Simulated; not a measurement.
# Si on a two-dimensional sheet of Ge of the honeycomb type: a line through an energy map

Aim: follow the energy of Si on a two-dimensional sheet of Ge of the honeycomb type (2 atoms of substrate and one adsorbate in a 1 × 1 cell) along one coordinate, position of Si3 along the second surface vector, from above Ge1, with the other held at position of Si3 along the first surface vector, from above Ge1 = 0.000.

Program: an electronic-structure code. Level of theory: DFT PBE+D3(BJ), scalar-relativistic, plane waves, PAW. These are calculated values, not measurements.

8 further runs of the same task are left out: 8 set aside as unsound or not needed.

### 1 The starting structure

It takes space group P3m1 (No. 156, trigonal). The conventional cell has a = 4.023 Å, b = 4.023 Å, c = 17.784 Å, α = 90.00°, β = 90.00°, γ = 120.00°. Ge (site symmetry 3m) has 3 Ge at 2.42 Å and 1 Si at 3.10 Å as nearest neighbours. Around Ge (site symmetry 3m) lie 3 Ge at 2.42 Å. Si (site symmetry 3m) has 1 Ge at 3.10 Å as nearest neighbours.

Structure file:

```cif
data_structure
_symmetry_space_group_name_H-M 'P3m1'
_symmetry_Int_Tables_number 156
_cell_length_a 4.0227
_cell_length_b 4.0227
_cell_length_c 17.7843
_cell_angle_alpha 90.000
_cell_angle_beta 90.000
_cell_angle_gamma 120.000
_cell_volume 249.23
loop_
_atom_site_label
_atom_site_type_symbol
_atom_site_symmetry_multiplicity
_atom_site_Wyckoff_symbol
_atom_site_fract_x
_atom_site_fract_y
_atom_site_fract_z
_atom_site_occupancy
Ge1 Ge 1 b 0.33333 0.66667 0.26339 1
Ge2 Ge 1 c 0.66667 0.33333 0.22492 1
Si1 Si 1 b 0.33333 0.66667 0.43771 1
```

This is the geometry of the first run shown, built on a cell relaxed beforehand with the same method.

### 2 The scan

Atoms count from 1 in the order of the input.

Si is moved over the surface cell at a fixed height above a rigid substrate; the origin of the map has the adsorbate above Ge1; the height is held at 3.10 Å.

First coordinate, position of Si3 along the first surface vector, from above Ge1: 9 values from 0.000 to 0.889, periodic. Second coordinate, position of Si3 along the second surface vector, from above Ge1: 9 values from 0.000 to 0.889, periodic.

Nothing else is relaxed. Points are written as (first, second).

The two vectors of the plane (Å): (4.023, 0.000, 0.000); (-2.011, 3.484, 0.000).

### 3 Point (0/9, 0/9) of the map's two axes

A dipole layer in the vacuum cancels the field that periodic copies would set up if the slab's two faces differ.

input.yaml reads:

```yaml
crystal:
  lattice:
    - [4.0226895335, 0.0, 0.0]
    - [-2.0113447668, 3.4837513276, 0.0]
    - [0.0, 0.0, 17.7842610211]
  atoms:
    - { symbol: Ge, position: [0.3333333333, 0.6666666667, 0.2633936274] }
    - { symbol: Ge, position: [0.6666666667, 0.3333333333, 0.2249179764] }
    - { symbol: Si, position: [0.3333333333, 0.6666666667, 0.4377050591], spin: 2.0 }
basis:
  ecutwfc: 420
kpoints:
  mp_grid: { grid: [9, 9, 1] }
hamiltonian:
  xc: pbe
  pseudopotentials: { kind: paw, paw: { folder: soft_1 } }
  dispersion: d3bj
scf:
  occupations: { method: gaussian, width: 0.1 }
output:
  forces: true
  eigenvalues: true
  populations: true
magnetization:
  spin_polarized: true
efield:
  axis: 3
  dipole_correction: true
  ramp_width: 0.04
```

Started as:

```sh
$ dft run input.yaml --threads 1 --pin off --max-ram 3072MiB --backend cpu --events-out ev --progress --plain --runs-dir out
```

Log, cut to the lines that bear on the results:

```text
Warning: RAYON_NUM_THREADS=1 ignored (pool sized by the plan → 1); use --threads N
[...]
Pseudopotentials: kind: paw
Pseudopotential: Ge, paw, valence charge 14, recommended cutoff 420 eV (normal), <dir>
Pseudopotential: Si, paw, valence charge 4, recommended cutoff 420 eV (normal), <dir>
Functional definition: PBE
[...]
Crystal: 3 atoms, lattice volume = 249.230 Å³
Basis set: ecut = 420 eV, 4895 PW (Γ), exchange–correlation on 54×54×240 points (8 copies of the dense FFT grid, shifted against one another)
Bands: 21, of which v1, the nominal top of the filled ones, is band 16 counted from 1 (15 counted from 0)
Symmetry: 6 space group operations
k-points: 12 of 81 (time reversal used)
[...]
Starting moments: Σ|m| = 2 μB on 1 of 3 sites
[...]
Entropy (-TS):   -0.012867 eV (-4.289 meV/atom)
Fermi energy:    -1.136445 eV
Dipole field:    D = -0.015878 V/Å  (p = -0.021869 e·Å, saw-weighted, corrected)
Work function:   Φ+ = 4.4957 eV   Φ− = 4.2133 eV
Levels:          The Fermi level and band energies are counted from a zero that moves with the ramp; work functions are not
[...]
--- Forces (eV/Å), atoms counted from 1 ---
  atom   1  Ge     0.00000000    -0.00000000     1.22260767
  atom   2  Ge     0.00000000     0.00000000    -0.00838098
  atom   3  Si    -0.00000000     0.00000000    -1.21423001
[...]
--- Band table (eV; the first three rows and the last of 24) ---
[... band rows left out ...]
[...]
--- Löwdin populations: 3 sites ---
  site symbol       q [e]    m [muB]
     0     Ge     13.9994    -0.0068
     1     Ge     13.9321     0.2052
     2     Si      3.9853     0.3087
  spilling = 0.002600 (of n_electrons = 32.000000)
```

Wall time 8.4 s (1 thread of AMD EPYC 9R45 (Zen 5), shared host); peak memory 0.46 GiB.

From the log: work function 4.50 eV (top face), 4.21 eV (bottom face); dipole along +c -0.022 e·Å per cell.

### 4 The run at (0/9, 2/9) of the map's two axes

Changes to input.yaml since step 3:

```diff
@@ -8,3 +8,3 @@
     - { symbol: Ge, position: [0.6666666667, 0.3333333333, 0.2249179764] }
-    - { symbol: Si, position: [0.3333333333, 0.6666666667, 0.4377050591], spin: 2.0 }
+    - { symbol: Si, position: [0.3333333333, 0.8888888889, 0.4377050591], spin: 2.0 }
 basis:
```

Started as:

```sh
$ dft run input.yaml --threads 1 --pin off --max-ram 3072MiB --backend cpu --events-out ev --progress --plain --runs-dir out
```

Log, cut to the lines that bear on the results:

```text
Warning: RAYON_NUM_THREADS=1 ignored (pool sized by the plan → 1); use --threads N
[...]
[... 4 set-up lines as earlier in the session ...]
[...]
Crystal: 3 atoms, lattice volume = 249.230 Å³
Basis set: ecut = 420 eV, 4895 PW (Γ), exchange–correlation on 54×54×240 points (8 copies of the dense FFT grid, shifted against one another)
[...]
WARN: the starting moments were not kept: the SCF closed with an absolute magnetisation of 2.8e-5 μB, where they sum to 2 μB in size (1 site). That is at most 0.1 of that sum. Measured as dr2_m measures the in/out step, that magnetisation stands 5.6e-11 eV from none, at or under the [...]
Work function:   Φ+ = 4.3597 eV   Φ− = 4.1733 eV
Levels:          The Fermi level and band energies are counted from a zero that moves with the ramp; work functions are not
[...]
--- Forces (eV/Å), atoms counted from 1 ---
  atom   1  Ge    -0.18959174     0.29579537     1.11857466
  atom   2  Ge     0.02030729    -0.16180829     0.03601751
  atom   3  Si     0.16928425    -0.13398679    -1.15458697
[...]
--- Band table (eV; the first three rows and the last of 82) ---
[... band rows left out ...]
[...]
--- Löwdin populations: 3 sites ---
  site symbol       q [e]    m [muB]
     0     Ge     13.9934     0.0000
     1     Ge     13.9420    -0.0000
     2     Si      3.9822     0.0000
  spilling = 0.002574 (of n_electrons = 32.000000)
```

Run time: 45 s. Hardware: 1 thread of AMD EPYC 9R45 (Zen 5), shared host; peak memory 0.65 GiB.

Read from this run: work function 4.36 eV (top face), 4.17 eV (bottom face); dipole along +c -0.014 e·Å per cell.

[end of part 1 of 4]
